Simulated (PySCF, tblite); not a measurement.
**C₅H₉FGeS: geometry, infrared bands and NMR shifts**

What infrared bands and NMR shifts should C₅H₉FGeS (`C=[C]1SC[CH2][Ge@H]1[CH2]F`) show?

The runs use tblite 0.8.0 and PySCF 2.14.0, with density-fitted response routines of our own; the level of theory stands in each step. All values are computed, except where a source is named. Atoms count from 0, in the outputs and in this text.

## 1. Starting geometry

17 atoms, charge 0, multiplicity 1; geometry from: force field or distance geometry start.

Bonds of the start (Å): C0–C1 1.33, C1–S2 1.78, S2–C3 1.82, C3–C4 1.55, C4–Ge5 1.93, Ge5–C6 1.95, C6–F7 1.37, Ge5–C1 1.90, C0–H8 1.09, C0–H9 1.07, C3–H10 1.12, C3–H11 1.10, C4–H12 1.11, C4–H13 1.11, Ge5–H14 1.56, C6–H15 1.10, C6–H16 1.11.

## 2. Geometry optimisation with GFN2-xTB

The job: settings as JSON, then the geometry in Å.

```
{"job": {"kind": "relax", "xc": "GFN2-xTB", "basis": "xTB"}, "charge": 0, "multiplicity": 1}
C     -0.156900     2.355300    -0.788600
C     -0.622100     1.272600    -0.178300
S     -2.254500     0.618700    -0.433800
C     -1.665900    -1.104800    -0.386700
C     -0.753600    -1.332200     0.841600
Ge     0.488700     0.149000     0.883800
C      2.126800    -0.293000    -0.075600
F      1.815300    -0.753900    -1.330300
H     -0.814800     2.930000    -1.433600
H      0.856100     2.683800    -0.646700
H     -2.538100    -1.801100    -0.322400
H     -1.109300    -1.336100    -1.311000
H     -1.361700    -1.325800     1.775900
H     -0.202200    -2.293800     0.744000
H      0.749300     0.713300     2.311600
H      2.758700     0.610200    -0.146300
H      2.677100    -1.080100     0.486500
```

Started as:

```
> OMP_NUM_THREADS=1 python probes_run.py task.json out
```

One launch serves the whole session: the jobs run in the order shown.

The log of the run:

```text
step      E/eV     max force
  0    -683.81253    1.331
  1    -683.92453    0.650
  2    -683.97646    0.596
  3    -684.00149    0.456
  4    -684.03578    0.386
  5    -684.05974    0.313
  6    -684.07273    0.333
  7    -684.08506    0.240
  8    -684.09128    0.171
  9    -684.09463    0.139
 10    -684.09667    0.108
 11    -684.09866    0.126
 12    -684.10083    0.107
 13    -684.10305    0.119
 14    -684.10520    0.118
 15    -684.10713    0.095
 16    -684.10872    0.082
 17    -684.11008    0.085
 18    -684.11139    0.080
 19    -684.11261    0.094
 20    -684.11359    0.068
 21    -684.11438    0.077
 22    -684.11520    0.091
 23    -684.11619    0.081
 24    -684.11722    0.078
 25    -684.11815    0.071
 26    -684.11912    0.090
 27    -684.12044    0.123
 28    -684.12224    0.132
 29    -684.12403    0.114
 30    -684.12525    0.074
 31    -684.12597    0.072
 32    -684.12656    0.072
 33    -684.12722    0.075
 34    -684.12786    0.080
 35    -684.12838    0.084
 36    -684.12882    0.072
 37    -684.12928    0.064
 38    -684.12974    0.062
 39    -684.13012    0.063
 40    -684.13037    0.044
 41    -684.13056    0.038
 42    -684.13078    0.042
 43    -684.13103    0.060
 44    -684.13129    0.060
 45    -684.13148    0.034
 46    -684.13160    0.034
 47    -684.13171    0.031
 48    -684.13188    0.055
 49    -684.13211    0.065
 50    -684.13234    0.046
 51    -684.13249    0.029
 52    -684.13257    0.030
 53    -684.13265    0.028
 54    -684.13278    0.038
 55    -684.13297    0.044
 56    -684.13317    0.037
 57    -684.13336    0.040
 58    -684.13357    0.038
 59    -684.13385    0.052
 60    -684.13419    0.060
 61    -684.13450    0.042
 62    -684.13475    0.037
 63    -684.13501    0.045
 64    -684.13538    0.055
 65    -684.13587    0.069
 66    -684.13631    0.055
 67    -684.13659    0.042
 68    -684.13680    0.044
 69    -684.13700    0.035
 70    -684.13730    0.040
 71    -684.13752    0.034
 72    -684.13767    0.031
 73    -684.13778    0.030
 74    -684.13787    0.025
 75    -684.13794    0.022
 76    -684.13800    0.018
 77    -684.13804    0.021
 78    -684.13811    0.020
 79    -684.13818    0.021
 80    -684.13824    0.018
 81    -684.13828    0.017
 82    -684.13832    0.019
 83    -684.13836    0.024
 84    -684.13840    0.016
 85    -684.13842    0.008
```

Step by step: (not every step is listed)

```csv
step,energy from step 0 (eV),largest force (eV/Å)
0,0.0000,1.3312
1,-0.1120,0.6503
2,-0.1639,0.5955
3,-0.1890,0.4561
4,-0.2233,0.3856
5,-0.2472,0.3128
6,-0.2602,0.3333
7,-0.2725,0.2405
8,-0.2787,0.1714
15,-0.2946,0.0946
22,-0.3027,0.0907
29,-0.3115,0.1145
36,-0.3163,0.0722
43,-0.3185,0.0595
50,-0.3198,0.0463
57,-0.3208,0.0402
64,-0.3229,0.0547
71,-0.3250,0.0345
78,-0.3256,0.0201
80,-0.3257,0.0179
81,-0.3257,0.0173
82,-0.3258,0.0188
83,-0.3258,0.0237
84,-0.3259,0.0164
85,-0.3259,0.0081
```

Distances of close pairs at the start and the end, largest changes first:

```csv
bond,before (Å),after (Å),change (Å)
C1–Ge5,1.904,1.966,+0.063
Ge5–C6,1.949,2.007,+0.058
C4–Ge5,1.934,1.990,+0.056
Ge5–H14,1.557,1.516,-0.041
C3–H10,1.118,1.090,-0.028
C3–C4,1.547,1.519,-0.027
C4–H12,1.115,1.091,-0.024
C4–H13,1.113,1.089,-0.023
```

The next job starts from the end point, and lists it.

## 3. Infrared spectrum with GFN2-xTB

The job: settings as JSON, then the geometry in Å.

```
{"job": {"kind": "ir", "xc": "GFN2-xTB", "basis": "xTB"}, "charge": 0, "multiplicity": 1}
C     -0.301858     2.568685    -0.688232
C     -0.581569     1.330691    -0.297932
S     -2.116150     0.550243    -0.670839
C     -1.600466    -1.188321    -0.404350
C     -0.798630    -1.337109     0.877591
Ge     0.514859     0.156714     0.836297
C      2.210063    -0.414378    -0.073818
F      1.841837    -1.162278    -1.170832
H     -0.983334     3.152972    -1.285070
H      0.630968     3.032653    -0.410609
H     -2.524319    -1.765623    -0.389137
H     -1.009422    -1.482721    -1.272574
H     -1.454714    -1.254834     1.744956
H     -0.327909    -2.319282     0.901086
H      0.857174     0.780124     2.175173
H      2.809451     0.420361    -0.439597
H      2.827021    -1.055867     0.557978
```

The log of the run:

```text
mode    cm-1     km/mol
  1      42.4      1.79
  2      45.8      3.87
  3      92.5      3.19
  4     118.4      0.78
  5     187.4      1.11
  6     254.7     16.94
  7     257.9      5.82
  8     278.1      5.86
  9     369.2     17.54
 10     389.8      7.12
 11     493.4      2.01
 12     537.0      1.29
 13     540.2     11.79
 14     595.3     78.23
 15     645.3    101.31
 16     665.9     47.70
 17     671.4      9.74
 18     706.2     39.44
 19     731.3      6.76
 20     768.1     88.81
 21     856.4     33.66
 22     896.9     12.30
 23    1012.5     56.13
 24    1025.8      1.51
 25    1059.7     10.23
 26    1072.0      4.61
 27    1114.9      8.20
 28    1174.9     14.61
 29    1223.2     12.06
 30    1231.8      1.33
 31    1256.0      8.31
 32    1382.7      1.89
 33    1415.6      1.04
 34    1435.6      2.75
 35    1457.2      1.40
 36    1624.8     35.03
 37    1896.2    428.26
 38    2953.2     23.42
 39    2961.1     15.63
 40    2966.9      6.19
 41    2975.6     29.67
 42    2983.2     18.07
 43    2997.6     21.07
 44    3074.8      9.24
 45    3105.6     25.19
```

The strongest bands and the atoms that carry them (share of the mass-weighted mode):

```csv
cm⁻¹,km/mol,atoms
595,78.2,"H14 46 %, C4 22 %"
645,101.3,"H14 46 %, H9 15 %"
666,47.7,"C3 28 %, S2 18 %, H14 14 %"
706,39.4,"H16 29 %, H15 28 %, C6 19 %"
768,88.8,"H13 27 %, C4 21 %, H12 12 %, C3 12 %"
1012,56.1,"C6 53 %, F7 42 %"
1625,35.0,"C1 47 %, C0 46 %"
1896,428.3,H14 99 %
```

## 4. NMR shieldings: PBE0/pcSseg-1

The job, as its differences from that of step 3:

```diff
@@ -1,2 +1,2 @@
-{"job": {"kind": "ir", "xc": "GFN2-xTB", "basis": "xTB"}, "charge": 0, "multiplicity": 1}
+{"job": {"kind": "nmr", "xc": "PBE0", "basis": "pcSseg-1"}, "charge": 0, "multiplicity": 1}
 C     -0.301858     2.568685    -0.688232
```

With the program's defaults for keys left out, this is: GIAO PBE0/pcSseg-1 NMR shielding, non-relativistic, gas phase.

The log of the run:

```text
coarse grid: 67184 points
cycle   1  E = -2769.8541169789  dE =  2.042e-01  |g| = 9.870e-01  |ddm| = 3.970e+00
cycle   2  E = -2769.7903553974  dE =  6.376e-02  |g| = 1.131e+00  |ddm| = 1.222e+00
cycle   3  E = -2769.9483776664  dE = -1.580e-01  |g| = 1.380e-01  |ddm| = 7.941e-01
cycle   4  E = -2769.9512394363  dE = -2.862e-03  |g| = 5.841e-02  |ddm| = 1.248e-01
cycle   5  E = -2769.9517294377  dE = -4.900e-04  |g| = 9.981e-03  |ddm| = 4.151e-02
cycle   6  E = -2769.9517463345  dE = -1.690e-05  |g| = 5.314e-03  |ddm| = 1.238e-02
cycle   7  E = -2769.9517528799  dE = -6.545e-06  |g| = 9.162e-04  |ddm| = 5.008e-03
final grid: 140776 points
cycle   8  E = -2769.9517480302  dE =  1.811e-07  |g| = 1.406e-03  |ddm| = 3.483e-03
cycle   9  E = -2769.9517470164  dE =  1.014e-06  |g| = 2.475e-03  |ddm| = 3.612e-03
cycle  10  E = -2769.9517485009  dE = -1.484e-06  |g| = 1.898e-04  |ddm| = 2.249e-03
cycle  11  E = -2769.9517485082  dE = -7.278e-09  |g| = 3.356e-05  |ddm| = 1.633e-04
cycle  12  E = -2769.9517485083  dE = -1.555e-10  |g| = 4.698e-06  |ddm| = 3.044e-05
converged SCF energy = -2769.9517485083

GIAO shielding tensors (ppm)
atom      isotropic    diamagn.    paramagn.     s11        s22        s33       span
  0 C       62.955     250.425    -187.470    -53.006     79.833    162.038    215.043
  1 C       31.994     265.892    -233.898    -63.779     23.825    135.936    199.715
  2 S      382.519    1055.455    -672.936    258.892    313.867    574.797    315.904
  3 C      145.790     249.781    -103.991    111.829    157.793    167.749     55.920
  4 C      167.539     250.181     -82.641    151.051    163.828    187.738     36.687
  5 Ge    1383.335    2753.785   -1370.450   1251.862   1363.743   1534.400    282.538
  6 C      103.158     245.040    -141.882     53.205     84.854    171.415    118.209
  7 F      467.322     475.153      -7.832    406.532    493.474    501.959     95.427
  8 H       25.320      29.801      -4.480     22.003     23.105     30.853      8.850
  9 H       25.794      30.988      -5.194     21.475     23.462     32.446     10.971
 10 H       28.783      28.988      -0.205     22.653     26.535     37.161     14.508
 11 H       28.554      30.665      -2.111     23.781     26.898     34.983     11.201
 12 H       30.256      29.826       0.430     24.874     27.541     38.353     13.479
 13 H       29.909      30.094      -0.185     25.007     26.974     37.748     12.741
 14 H       26.749      28.852      -2.103     20.348     21.062     38.838     18.490
 15 H       26.419      28.839      -2.420     21.558     26.458     31.240      9.681
 16 H       26.516      28.190      -1.674     21.534     26.508     31.506      9.972
```

It took 48 s on 1 thread of Arm Neoverse V1, shared host; peak memory 0.94 GiB.

Shifts follow as δ = σ(reference) − σ, with reference shieldings (ppm) from runs at the same level and on the same kind of geometry: ¹H TMS 31.72, ¹³C TMS 186.9, ¹⁹F CFCl3 170.9, ³³S CS2 504, ⁷³Ge GeMe4 1331. The references are single molecules in the gas phase, so shifts against H2O, NH3, PH3, H3PO4 or CFCl3 are not on the usual liquid scales and can be off by tens of ppm.

```csv
atoms,environment,σ (ppm),δ (ppm)
C1,fully substituted alkene carbon,32.0,154.9
C0,terminal =CH2 carbon,63.0,124.0
C6,sp3 CH2 bonded to F and Ge,103.2,83.8
C3,sp3 CH2 bonded to S,145.8,41.1
C4,sp3 CH2 bonded to Ge,167.5,19.4
H8,hydrogen on a terminal =CH2 carbon,25.32,6.40
H9,hydrogen on a terminal =CH2 carbon,25.79,5.92
H15,hydrogen on an sp3 CH2 bonded to F and Ge,26.42,5.30
H16,hydrogen on an sp3 CH2 bonded to F and Ge,26.52,5.20
H14,"hydrogen on a germanium bonded to 3 C, in a 5-membered ring",26.75,4.97
H11,hydrogen on an sp3 CH2 bonded to S,28.55,3.16
H10,hydrogen on an sp3 CH2 bonded to S,28.78,2.93
H13,hydrogen on an sp3 CH2 bonded to Ge,29.91,1.81
H12,hydrogen on an sp3 CH2 bonded to Ge,30.26,1.46
S2,sulfide sulfur,383,121
Ge5,"germanium bonded to 3 C, H, in a 5-membered ring",1383,-52
F7,fluorine on an sp3 carbon,467.3,-296.4
```

Charges from the same density, by scheme (e):

```csv
atoms,Mulliken,IAO,Hirshfeld,ESP fit
C0,-0.08,-0.33,-0.12,-0.54
C1,-0.70,-0.34,-0.11,0.05
S2,0.11,0.14,0.01,-0.18
C3,-0.32,-0.33,-0.07,-0.13
C4,-0.46,-0.50,-0.15,-0.50
Ge5,0.76,0.75,0.36,0.48
C6,-0.08,-0.20,-0.06,-0.11
F7,-0.34,-0.32,-0.12,-0.19
```

Mayer bond orders: C0–C1 1.94, C1–S2 1.04, S2–C3 0.98, C3–C4 1.00, C4–Ge5 0.96, Ge5–C6 0.92, C6–F7 0.84, Ge5–C1 0.74.

Ring of atoms C1, S2, C3, C4, Ge5: NICS(0) -5.4, NICS(1) -3.7, NICS(1)zz -1.8 ppm (means of both faces).

## 5. Summary of results

| quantity | value |
| --- | --- |
| strongest single infrared mode (GFN2-xTB) | 1896 cm⁻¹, 428 km/mol |
| zero-point energy (GFN2-xTB) | 76.5 kcal/mol |
| ¹³C shifts against TMS (PBE0/pcSseg-1) | 154.9, 124.0, 83.8, 41.1, 19.4 ppm |
| ¹H shifts against TMS (PBE0/pcSseg-1) | 6.40, 5.92, 5.30, 5.20, 4.97, 3.16, 2.93, 1.81, 1.46 ppm |
| ³³S shifts against CS2 (PBE0/pcSseg-1) | 121 ppm |
| ⁷³Ge shifts against GeMe4 (PBE0/pcSseg-1) | -52 ppm |
| ¹⁹F shifts against CFCl3 (PBE0/pcSseg-1) | -296.4 ppm |

**Reading.** Over 85 steps the energy fell by 0.326 eV; of the close pairs, C1–Ge5 changed most, 1.904 to 1.966 Å. All 45 modes are real, so the xTB geometry is a minimum. The strongest single mode, at 1896 cm⁻¹, moves mainly H14. Unscaled tight-binding wavenumbers are off by several per cent, some by more. Its intensities can rank the bands wrongly. C1 (fully substituted alkene carbon) lies farthest downfield among carbon, at 154.9 ppm; an sp2 carbon of a C=C bond. At PBE0/pcSseg-1: The widest tensor belongs to S2: span 316 ppm, with a paramagnetic part of -673 ppm. Spin-orbit coupling is left out, which matters for shieldings and couplings at and beside the heavy atoms.
